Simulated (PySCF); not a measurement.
# B₂GaH₆N: NMR shifts at several levels of theory

Aim: compute the NMR shifts of B₂GaH₆N (`B[N](B)[GaH2]`) at several levels, and see how far they spread and what each costs.

Programs: PySCF 2.14.0, with density-fitted response routines of our own. Each step states its level of theory. These are calculated values for one molecule in the gas phase, unless marked as measured. Atoms are numbered from 0 throughout.

1 further run of the same task is left out (for a known fault of the program).

### Step 1. The starting structure

10 atoms, charge 0, multiplicity 1; geometry from: GFN2-xTB. The atoms were then displaced at random by about 0.01 Å, so the start is not that level's minimum.

Bonds of the start (Å): B0–N1 1.44, N1–B2 1.41, N1–Ga3 1.89, B0–H4 1.20, B0–H5 1.13, B2–H6 1.18, B2–H7 1.20, Ga3–H8 1.61, Ga3–H9 1.56.

### Step 2. Geometry optimisation at PBE0-D3(BJ)/def2-SVP

What the job is given:

```
{"job": {"xc": "PBE0", "basis": "def2-SVP", "d3": "d3bj", "grid": 1, "shake": 0.01, "kind": "geom"}, "charge": 0, "multiplicity": 1}
B      0.050820    -1.338260     0.810300
N      0.191950    -0.107390     0.084520
B      1.408600     0.553990    -0.163020
Ga    -1.351950     0.721810    -0.630730
H     -1.070660    -1.753720     0.887010
H      0.939970    -1.854460     1.290370
H      1.404340     1.564960    -0.771850
H      2.454640     0.121930     0.234690
H     -2.760840    -0.004350    -0.368340
H     -1.216440     2.074570    -1.394010
```

Command:

```bash
$ OMP_NUM_THREADS=1 python probes_run.py task.json out
```

This one command runs all jobs of the session in turn.

Standard output:

```text
step   0  E = -2032.22142837  max force = 0.032368
step   1  E = -2032.22634089  max force = 0.006864
step   2  E = -2032.22694264  max force = 0.002492
step   3  E = -2032.22712664  max force = 0.001061
step   4  E = -2032.22714395  max force = 0.000698
step   5  E = -2032.22716487  max force = 0.000306
step   6  E = -2032.22717795  max force = 0.000277
optimisation converged
```

Wall time 28 s (1 thread of Arm Neoverse V1, shared host); peak memory 0.43 GiB.

The steps of the relaxation:

```tsv
step	energy from step 0 (eV)	largest force component (eV/Å)
0	0.0000	1.6644
1	-0.1337	0.3530
2	-0.1501	0.1281
3	-0.1551	0.0546
4	-0.1555	0.0359
5	-0.1561	0.0157
6	-0.1565	0.0142
```

Distances of close pairs at the start and the end, largest changes first:

```tsv
bond	before (Å)	after (Å)	change (Å)
B0–H5	1.135	1.210	+0.075
Ga3–H8	1.607	1.562	-0.045
B2–H6	1.180	1.213	+0.033
N1–B2	1.407	1.429	+0.023
B0–H4	1.198	1.213	+0.015
B2–H7	1.200	1.210	+0.011
B0–N1	1.436	1.430	-0.006
N1–Ga3	1.893	1.889	-0.004
```

The next job starts from the end point, and lists it.

```tsv
at the end point	value
point group (found at 0.08 Å tolerance)	C2
rotational constants (GHz, main isotopes)	9.755, 3.229, 2.427
dipole moment (D)	1.47
```

### Step 3. Nuclear shieldings: PBE0/pcSseg-2

What the job is given:

```
{"job": {"kind": "nmr", "xc": "PBE0", "basis": "pcSseg-2", "pop": false}, "charge": 0, "multiplicity": 1}
B      0.056164    -1.292076     0.796299
N      0.142193    -0.066737     0.064995
B      1.392791     0.602637    -0.111811
Ga    -1.422680     0.677867    -0.685557
H     -1.016769    -1.844826     0.917348
H      1.050503    -1.770253     1.292687
H      1.434346     1.646276    -0.728680
H      2.403998     0.125321     0.351040
H     -2.725193    -0.173698    -0.551932
H     -1.263840     2.075821    -1.362612
```

Method: GIAO PBE0/pcSseg-2 NMR shielding, non-relativistic, gas phase.

Standard output:

```text
coarse grid: 37728 points
cycle   1  E = -2032.5316082028  dE = -5.232e-01  |g| = 1.147e+00  |ddm| = 2.076e+00
cycle   2  E = -2032.4006409302  dE =  1.310e-01  |g| = 1.603e+00  |ddm| = 8.615e-01
cycle   3  E = -2032.6232777832  dE = -2.226e-01  |g| = 1.353e-01  |ddm| = 5.505e-01
cycle   4  E = -2032.6250499706  dE = -1.772e-03  |g| = 9.817e-02  |ddm| = 1.017e-01
cycle   5  E = -2032.6268463365  dE = -1.796e-03  |g| = 3.891e-03  |ddm| = 4.369e-02
cycle   6  E = -2032.6268490978  dE = -2.761e-06  |g| = 1.902e-03  |ddm| = 5.451e-03
final grid: 78936 points
cycle   7  E = -2032.6268712041  dE = -2.955e-08  |g| = 2.618e-03  |ddm| = 3.627e-03
cycle   8  E = -2032.6268707220  dE =  4.821e-07  |g| = 4.072e-03  |ddm| = 3.095e-03
cycle   9  E = -2032.6268720994  dE = -1.377e-06  |g| = 3.169e-04  |ddm| = 1.348e-03
cycle  10  E = -2032.6268721257  dE = -2.638e-08  |g| = 1.776e-05  |ddm| = 3.013e-04
cycle  11  E = -2032.6268721258  dE = -3.229e-11  |g| = 6.891e-06  |ddm| = 1.189e-05
converged SCF energy = -2032.6268721258

GIAO shielding tensors (ppm)
atom      isotropic    diamagn.    paramagn.     s11        s22        s33       span
  0 B       38.178     192.925    -154.747     -7.710     22.603     99.643    107.353
  1 N       18.121     320.623    -302.503   -122.227   -115.159    291.747    413.974
  2 B       38.189     192.915    -154.726     -7.700     22.610     99.656    107.356
  3 Ga    1251.520    2639.684   -1388.165   1074.030   1250.393   1430.136    356.107
  4 H       25.110      29.863      -4.753     22.329     24.796     28.205      5.876
  5 H       25.150      29.224      -4.073     23.540     25.632     26.280      2.740
  6 H       25.108      29.855      -4.747     22.327     24.798     28.200      5.872
  7 H       25.148      29.217      -4.069     23.541     25.626     26.276      2.735
  8 H       25.236      28.335      -3.099     20.210     20.362     35.135     14.924
  9 H       25.241      28.342      -3.101     20.212     20.362     35.149     14.937
```

Run time: 28 s. Hardware: 1 thread of Arm Neoverse V1, shared host; peak memory 1.1 GiB.

Shifts follow as δ = σ(reference) − σ, with reference shieldings (ppm) from runs at the same level and on the same kind of geometry: 1H TMS 31.25, 15N NH3 261.7, 11B BF3·OEt2 99.1, 71Ga GaH4- 1718. The references are single molecules in the gas phase, so shifts against H2O, NH3, PH3, H3PO4 or CFCl3 are not on the usual liquid scales and can be off by tens of ppm. Shifts against hydride references such as AlH4− lie on their own scale. Atoms listed in one row are averaged.

```tsv
atoms	environment	σ (ppm)	δ (ppm)
H4, H5, H6, H7	hydrogen on a boron bonded to N	25.13	6.12
H8, H9	hydrogen on a Ga bonded to N	25.24	6.01
B0, B2	boron bonded to N, 2 H	38.2	60.9
N1	nitrogen bonded to 2 B, Ga	18.1	243.6
Ga3	Ga bonded to N, 2 H	1252	466
```

### Step 4. Nuclear shieldings: mPW1PW91/pcSseg-2

Settings changed since step 3:

```diff
@@ -1,2 +1,2 @@
-{"job": {"kind": "nmr", "xc": "PBE0", "basis": "pcSseg-2", "pop": false}, "charge": 0, "multiplicity": 1}
+{"job": {"kind": "nmr", "xc": "mPW1PW91", "basis": "pcSseg-2", "pop": false}, "charge": 0, "multiplicity": 1}
 B      0.056164    -1.292076     0.796299
```

With the program's defaults for keys left out, this is: GIAO mPW1PW91/pcSseg-2 NMR shielding, non-relativistic, gas phase.

Standard output:

```text
coarse grid: 37728 points
cycle   1  E = -2033.0620584110  dE = -5.221e-01  |g| = 1.134e+00  |ddm| = 2.064e+00
cycle   2  E = -2032.9287428663  dE =  1.333e-01  |g| = 1.592e+00  |ddm| = 8.630e-01
cycle   3  E = -2033.1533441044  dE = -2.246e-01  |g| = 1.359e-01  |ddm| = 5.536e-01
cycle   4  E = -2033.1552179769  dE = -1.874e-03  |g| = 9.816e-02  |ddm| = 1.024e-01
cycle   5  E = -2033.1569896078  dE = -1.772e-03  |g| = 3.857e-03  |ddm| = 4.316e-02
cycle   6  E = -2033.1569922867  dE = -2.679e-06  |g| = 1.902e-03  |ddm| = 5.464e-03
final grid: 78936 points
cycle   7  E = -2033.1570010185  dE = -1.149e-08  |g| = 2.664e-03  |ddm| = 3.574e-03
cycle   8  E = -2033.1570004898  dE =  5.287e-07  |g| = 4.187e-03  |ddm| = 3.029e-03
cycle   9  E = -2033.1570018987  dE = -1.409e-06  |g| = 3.019e-04  |ddm| = 1.335e-03
cycle  10  E = -2033.1570019234  dE = -2.472e-08  |g| = 1.745e-05  |ddm| = 2.912e-04
cycle  11  E = -2033.1570019235  dE = -4.138e-11  |g| = 5.543e-06  |ddm| = 1.263e-05
converged SCF energy = -2033.1570019235

GIAO shielding tensors (ppm)
atom      isotropic    diamagn.    paramagn.     s11        s22        s33       span
  0 B       38.712     193.493    -154.782     -6.231     22.823     99.543    105.774
  1 N       18.962     320.379    -301.417   -120.702   -113.551    291.138    411.839
  2 B       38.722     193.483    -154.761     -6.221     22.831     99.556    105.777
  3 Ga    1249.260    2640.370   -1391.111   1073.996   1248.718   1425.065    351.069
  4 H       25.208      29.924      -4.716     22.460     24.872     28.292      5.832
  5 H       25.242      29.334      -4.091     23.657     25.699     26.371      2.714
  6 H       25.207      29.915      -4.709     22.459     24.874     28.287      5.828
  7 H       25.240      29.327      -4.087     23.659     25.693     26.368      2.709
  8 H       25.299      28.417      -3.118     20.274     20.426     35.197     14.923
  9 H       25.304      28.425      -3.121     20.275     20.426     35.211     14.936
```

Run time: 28 s. Hardware: 1 thread of Arm Neoverse V1, shared host; peak memory 1.1 GiB.

This run: δ B0 60.4, N1 241.5, Ga3 461, H4 6.07, H8 5.99 ppm (means over like atoms).

### Step 5. NMR shieldings: WP04/pcSseg-2

Settings changed since step 4:

```diff
@@ -1,2 +1,2 @@
-{"job": {"kind": "nmr", "xc": "mPW1PW91", "basis": "pcSseg-2", "pop": false}, "charge": 0, "multiplicity": 1}
+{"job": {"kind": "nmr", "xc": "WP04", "basis": "pcSseg-2", "pop": false}, "charge": 0, "multiplicity": 1}
 B      0.056164    -1.292076     0.796299
```

Method: GIAO WP04/pcSseg-2 NMR shielding, non-relativistic, gas phase.

Standard output:

```text
coarse grid: 37728 points
cycle   1  E = -2046.5067050477  dE = -5.526e-01  |g| = 7.590e-01  |ddm| = 2.007e+00
cycle   2  E = -2046.1886192763  dE =  3.181e-01  |g| = 1.345e+00  |ddm| = 1.099e+00
cycle   3  E = -2046.6053911319  dE = -4.168e-01  |g| = 1.657e-01  |ddm| = 8.133e-01
cycle   4  E = -2046.6114987499  dE = -6.108e-03  |g| = 4.805e-02  |ddm| = 1.234e-01
cycle   5  E = -2046.6119087922  dE = -4.100e-04  |g| = 2.550e-02  |ddm| = 4.185e-02
cycle   6  E = -2046.6119576742  dE = -4.888e-05  |g| = 4.122e-03  |ddm| = 7.634e-03
cycle   7  E = -2046.6119623837  dE = -4.710e-06  |g| = 7.515e-04  |ddm| = 4.408e-03
final grid: 78936 points
cycle   8  E = -2046.6119869837  dE = -4.441e-08  |g| = 1.009e-03  |ddm| = 1.959e-03
cycle   9  E = -2046.6119869192  dE =  6.454e-08  |g| = 1.537e-03  |ddm| = 1.035e-03
cycle  10  E = -2046.6119870894  dE = -1.702e-07  |g| = 1.100e-04  |ddm| = 4.671e-04
cycle  11  E = -2046.6119870925  dE = -3.073e-09  |g| = 1.887e-05  |ddm| = 1.034e-04
cycle  12  E = -2046.6119870925  dE = -6.730e-11  |g| = 8.482e-06  |ddm| = 1.531e-05
converged SCF energy = -2046.6119870925

GIAO shielding tensors (ppm)
atom      isotropic    diamagn.    paramagn.     s11        s22        s33       span
  0 B       36.888     192.341    -155.452     -1.182     17.965     93.882     95.064
  1 N       25.994     318.443    -292.449   -101.913    -94.780    274.677    376.591
  2 B       36.897     192.330    -155.433     -1.171     17.969     93.893     95.064
  3 Ga    1290.133    2645.395   -1355.261   1140.965   1276.787   1452.648    311.682
  4 H       26.353      30.627      -4.274     23.807     25.908     29.344      5.537
  5 H       26.318      30.037      -3.719     24.858     26.550     27.546      2.688
  6 H       26.352      30.619      -4.267     23.807     25.909     29.338      5.531
  7 H       26.316      30.030      -3.715     24.859     26.545     27.543      2.683
  8 H       26.383      29.130      -2.747     21.436     21.526     36.188     14.752
  9 H       26.388      29.136      -2.748     21.436     21.526     36.201     14.765
```

It took 28 s on 1 thread of Arm Neoverse V1, shared host; peak memory 1.1 GiB.

Key values: δ B0 57.3, N1 218.7, Ga3 376, H4 5.28, H8 5.23 ppm (means over like atoms).

### Step 6. NMR shieldings: B97-2/pcSseg-2

Settings changed since step 5:

```diff
@@ -1,2 +1,2 @@
-{"job": {"kind": "nmr", "xc": "WP04", "basis": "pcSseg-2", "pop": false}, "charge": 0, "multiplicity": 1}
+{"job": {"kind": "nmr", "xc": "B97-2", "basis": "pcSseg-2", "pop": false}, "charge": 0, "multiplicity": 1}
 B      0.056164    -1.292076     0.796299
```

Level: GIAO B97-2/pcSseg-2 NMR shielding, non-relativistic, gas phase.

Standard output:

```text
coarse grid: 37728 points
cycle   1  E = -2033.4031505820  dE = -5.412e-01  |g| = 1.000e+00  |ddm| = 2.067e+00
cycle   2  E = -2033.2732567553  dE =  1.299e-01  |g| = 1.428e+00  |ddm| = 8.328e-01
cycle   3  E = -2033.4804346954  dE = -2.072e-01  |g| = 1.487e-01  |ddm| = 5.527e-01
cycle   4  E = -2033.4831850707  dE = -2.750e-03  |g| = 1.008e-01  |ddm| = 1.118e-01
cycle   5  E = -2033.4849738143  dE = -1.789e-03  |g| = 4.769e-03  |ddm| = 4.395e-02
cycle   6  E = -2033.4849779279  dE = -4.114e-06  |g| = 2.310e-03  |ddm| = 6.406e-03
final grid: 78936 points
cycle   7  E = -2033.4849905029  dE =  1.268e-07  |g| = 3.379e-03  |ddm| = 4.202e-03
cycle   8  E = -2033.4849894903  dE =  1.013e-06  |g| = 5.419e-03  |ddm| = 3.826e-03
cycle   9  E = -2033.4849918802  dE = -2.390e-06  |g| = 3.640e-04  |ddm| = 1.740e-03
cycle  10  E = -2033.4849919172  dE = -3.697e-08  |g| = 2.428e-05  |ddm| = 3.599e-04
cycle  11  E = -2033.4849919173  dE = -1.128e-10  |g| = 1.150e-05  |ddm| = 2.271e-05
converged SCF energy = -2033.4849919173

GIAO shielding tensors (ppm)
atom      isotropic    diamagn.    paramagn.     s11        s22        s33       span
  0 B       42.337     193.450    -151.113      0.308     26.710     99.993     99.685
  1 N       26.019     321.339    -295.320   -108.496   -102.672    289.224    397.720
  2 B       42.347     193.439    -151.092      0.319     26.716    100.006     99.687
  3 Ga    1263.960    2641.041   -1377.081   1096.417   1258.325   1437.137    340.720
  4 H       25.389      30.033      -4.644     22.774     25.006     28.388      5.614
  5 H       25.420      29.368      -3.948     23.937     25.825     26.498      2.561
  6 H       25.388      30.025      -4.637     22.773     25.008     28.382      5.609
  7 H       25.418      29.362      -3.944     23.939     25.819     26.495      2.556
  8 H       25.441      28.547      -3.106     20.441     20.573     35.309     14.867
  9 H       25.446      28.554      -3.108     20.443     20.573     35.323     14.880
```

Run time: 27 s. Hardware: 1 thread of Arm Neoverse V1, shared host; peak memory 1.1 GiB.

This run: δ B0 57.8, N1 233.6, Ga3 449, H4 5.96, H8 5.92 ppm (means over like atoms).

### Step 7. Shielding tensors: BHandHLYP/pcSseg-2

Settings changed since step 6:

```diff
@@ -1,2 +1,2 @@
-{"job": {"kind": "nmr", "xc": "B97-2", "basis": "pcSseg-2", "pop": false}, "charge": 0, "multiplicity": 1}
+{"job": {"kind": "nmr", "xc": "BHandHLYP", "basis": "pcSseg-2", "pop": false}, "charge": 0, "multiplicity": 1}
 B      0.056164    -1.292076     0.796299
```

With the program's defaults for keys left out, this is: GIAO BHandHLYP/pcSseg-2 NMR shielding, non-relativistic, gas phase.

Standard output:

```text
coarse grid: 37728 points
cycle   1  E = -2032.8707761480  dE = -5.114e-01  |g| = 9.296e-01  |ddm| = 2.021e+00
cycle   2  E = -2032.8475213027  dE =  2.325e-02  |g| = 1.072e+00  |ddm| = 6.495e-01
cycle   3  E = -2032.9420016572  dE = -9.448e-02  |g| = 7.155e-02  |ddm| = 3.271e-01
cycle   4  E = -2032.9426459760  dE = -6.443e-04  |g| = 2.715e-02  |ddm| = 5.158e-02
cycle   5  E = -2032.9427819608  dE = -1.360e-04  |g| = 7.008e-03  |ddm| = 1.546e-02
cycle   6  E = -2032.9427916039  dE = -9.643e-06  |g| = 1.343e-03  |ddm| = 5.394e-03
final grid: 78936 points
cycle   7  E = -2032.9428041104  dE = -1.396e-07  |g| = 1.572e-03  |ddm| = 1.935e-03
cycle   8  E = -2032.9428040417  dE =  6.873e-08  |g| = 2.091e-03  |ddm| = 1.249e-03
cycle   9  E = -2032.9428043521  dE = -3.104e-07  |g| = 1.019e-04  |ddm| = 5.607e-04
cycle  10  E = -2032.9428043548  dE = -2.638e-09  |g| = 1.168e-05  |ddm| = 9.574e-05
cycle  11  E = -2032.9428043548  dE = -2.683e-11  |g| = 6.501e-06  |ddm| = 1.175e-05
converged SCF energy = -2032.9428043548

GIAO shielding tensors (ppm)
atom      isotropic    diamagn.    paramagn.     s11        s22        s33       span
  0 B       43.559     190.940    -147.381      2.741     26.298    101.638     98.897
  1 N       26.144     323.297    -297.154   -113.993   -106.732    299.156    413.149
  2 B       43.569     190.929    -147.360      2.757     26.302    101.649     98.893
  3 Ga    1317.097    2638.745   -1321.648   1159.080   1305.633   1486.578    327.497
  4 H       25.642      30.047      -4.405     23.190     25.051     28.686      5.496
  5 H       25.636      29.311      -3.675     24.313     25.806     26.790      2.478
  6 H       25.641      30.039      -4.399     23.189     25.053     28.680      5.490
  7 H       25.634      29.305      -3.671     24.314     25.801     26.787      2.473
  8 H       25.752      28.463      -2.711     20.685     20.849     35.721     15.035
  9 H       25.757      28.470      -2.713     20.686     20.851     35.735     15.049
```

Wall time 28 s (1 thread of Arm Neoverse V1, shared host); peak memory 1.1 GiB.

In short: δ B0 60.0, N1 233.6, Ga3 428, H4 5.81, H8 5.69 ppm (means over like atoms).

### Step 8. NMR shieldings: CAM-B3LYP/pcSseg-2

Settings changed since step 7:

```diff
@@ -1,2 +1,2 @@
-{"job": {"kind": "nmr", "xc": "BHandHLYP", "basis": "pcSseg-2", "pop": false}, "charge": 0, "multiplicity": 1}
+{"job": {"kind": "nmr", "xc": "CAM-B3LYP", "basis": "pcSseg-2", "pop": false}, "charge": 0, "multiplicity": 1}
 B      0.056164    -1.292076     0.796299
```

With the program's defaults for keys left out, this is: GIAO CAM-B3LYP/pcSseg-2 NMR shielding, non-relativistic, gas phase.

Standard output:

```text
coarse grid: 37728 points
cycle   1  E = -2032.9961726163  dE = -4.787e-01  |g| = 1.155e+00  |ddm| = 2.025e+00
cycle   2  E = -2032.9243349287  dE =  7.184e-02  |g| = 1.484e+00  |ddm| = 7.589e-01
cycle   3  E = -2033.0940215388  dE = -1.697e-01  |g| = 8.167e-02  |ddm| = 4.256e-01
cycle   4  E = -2033.0947680822  dE = -7.465e-04  |g| = 2.738e-02  |ddm| = 5.144e-02
cycle   5  E = -2033.0948983242  dE = -1.302e-04  |g| = 8.286e-03  |ddm| = 1.579e-02
cycle   6  E = -2033.0949125889  dE = -1.426e-05  |g| = 1.712e-03  |ddm| = 6.688e-03
cycle   7  E = -2033.0949131528  dE = -5.638e-07  |g| = 1.770e-04  |ddm| = 1.467e-03
final grid: 78936 points
cycle   8  E = -2033.0949255044  dE = -1.926e-08  |g| = 1.447e-04  |ddm| = 6.201e-04
cycle   9  E = -2033.0949255046  dE = -2.701e-10  |g| = 1.833e-04  |ddm| = 1.392e-04
cycle  10  E = -2033.0949255070  dE = -2.324e-09  |g| = 1.760e-05  |ddm| = 4.915e-05
cycle  11  E = -2033.0949255070  dE = -5.411e-11  |g| = 3.429e-06  |ddm| = 1.567e-05
converged SCF energy = -2033.0949255070

GIAO shielding tensors (ppm)
atom      isotropic    diamagn.    paramagn.     s11        s22        s33       span
  0 B       35.279     190.389    -155.110    -11.771     18.615     98.993    110.763
  1 N       15.985     319.598    -303.613   -126.096   -120.370    294.421    420.516
  2 B       35.290     190.378    -155.088    -11.759     18.623     99.005    110.764
  3 Ga    1214.849    2638.845   -1423.996   1017.699   1237.392   1389.456    371.757
  4 H       25.283      29.892      -4.609     22.505     24.921     28.424      5.920
  5 H       25.315      29.255      -3.940     23.694     25.692     26.560      2.866
  6 H       25.282      29.885      -4.603     22.503     24.923     28.419      5.915
  7 H       25.313      29.248      -3.936     23.695     25.686     26.556      2.861
  8 H       25.337      28.126      -2.789     20.357     20.467     35.186     14.828
  9 H       25.342      28.133      -2.792     20.358     20.467     35.200     14.842
```

Wall time 39 s (1 thread of Arm Neoverse V1, shared host); peak memory 1.2 GiB.

Key values: δ B0 62.6, N1 245.8, Ga3 491, H4 6.04, H8 6.00 ppm (means over like atoms).

### Step 9. NMR shieldings: wB97X-D/pcSseg-2

Settings changed since step 8:

```diff
@@ -1,2 +1,2 @@
-{"job": {"kind": "nmr", "xc": "CAM-B3LYP", "basis": "pcSseg-2", "pop": false}, "charge": 0, "multiplicity": 1}
+{"job": {"kind": "nmr", "xc": "wB97X-D", "basis": "pcSseg-2", "pop": false}, "charge": 0, "multiplicity": 1}
 B      0.056164    -1.292076     0.796299
```

Method: GIAO wB97X-D/pcSseg-2 NMR shielding, non-relativistic, gas phase.

Standard output:

```text
coarse grid: 37728 points
cycle   1  E = -2032.9691688710  dE = -4.729e-01  |g| = 1.095e+00  |ddm| = 2.014e+00
cycle   2  E = -2032.9279549005  dE =  4.121e-02  |g| = 1.331e+00  |ddm| = 7.022e-01
cycle   3  E = -2033.0625494142  dE = -1.346e-01  |g| = 7.964e-02  |ddm| = 3.707e-01
cycle   4  E = -2033.0632646447  dE = -7.152e-04  |g| = 9.877e-03  |ddm| = 5.429e-02
cycle   5  E = -2033.0632969446  dE = -3.230e-05  |g| = 6.800e-03  |ddm| = 1.606e-02
cycle   6  E = -2033.0633066218  dE = -9.677e-06  |g| = 2.072e-03  |ddm| = 4.908e-03
final grid: 78936 points
cycle   7  E = -2033.0631542242  dE = -3.065e-06  |g| = 2.419e-03  |ddm| = 4.637e-03
cycle   8  E = -2033.0631538083  dE =  4.159e-07  |g| = 3.152e-03  |ddm| = 2.065e-03
cycle   9  E = -2033.0631551072  dE = -1.299e-06  |g| = 1.101e-04  |ddm| = 1.067e-03
cycle  10  E = -2033.0631551095  dE = -2.310e-09  |g| = 8.260e-05  |ddm| = 1.307e-04
cycle  11  E = -2033.0631551106  dE = -1.103e-09  |g| = 2.623e-05  |ddm| = 5.077e-05
cycle  12  E = -2033.0631551108  dE = -1.405e-10  |g| = 5.003e-06  |ddm| = 2.146e-05
converged SCF energy = -2033.0631551108

GIAO shielding tensors (ppm)
atom      isotropic    diamagn.    paramagn.     s11        s22        s33       span
  0 B       41.316     193.141    -151.825     -1.913     25.211    100.652    102.565
  1 N       26.931     321.527    -294.596   -109.622   -104.770    295.184    404.806
  2 B       41.333     193.128    -151.795     -1.899     25.235    100.663    102.562
  3 Ga    1230.131    2639.836   -1409.704   1040.653   1249.465   1400.276    359.623
  4 H       25.361      29.956      -4.595     22.744     24.947     28.392      5.648
  5 H       25.398      29.303      -3.905     23.920     25.728     26.546      2.626
  6 H       25.359      29.944      -4.585     22.743     24.948     28.386      5.643
  7 H       25.396      29.297      -3.901     23.922     25.723     26.543      2.621
  8 H       25.374      28.333      -2.959     20.382     20.487     35.254     14.873
  9 H       25.380      28.340      -2.960     20.383     20.488     35.269     14.886
```

Run time: 38 s. Hardware: 1 thread of Arm Neoverse V1, shared host; peak memory 1.2 GiB.

This run: δ B0 58.6, N1 233.1, Ga3 482, H8 5.98, H4 5.98 ppm (means over like atoms).

(Continued in part 2 of 2.)
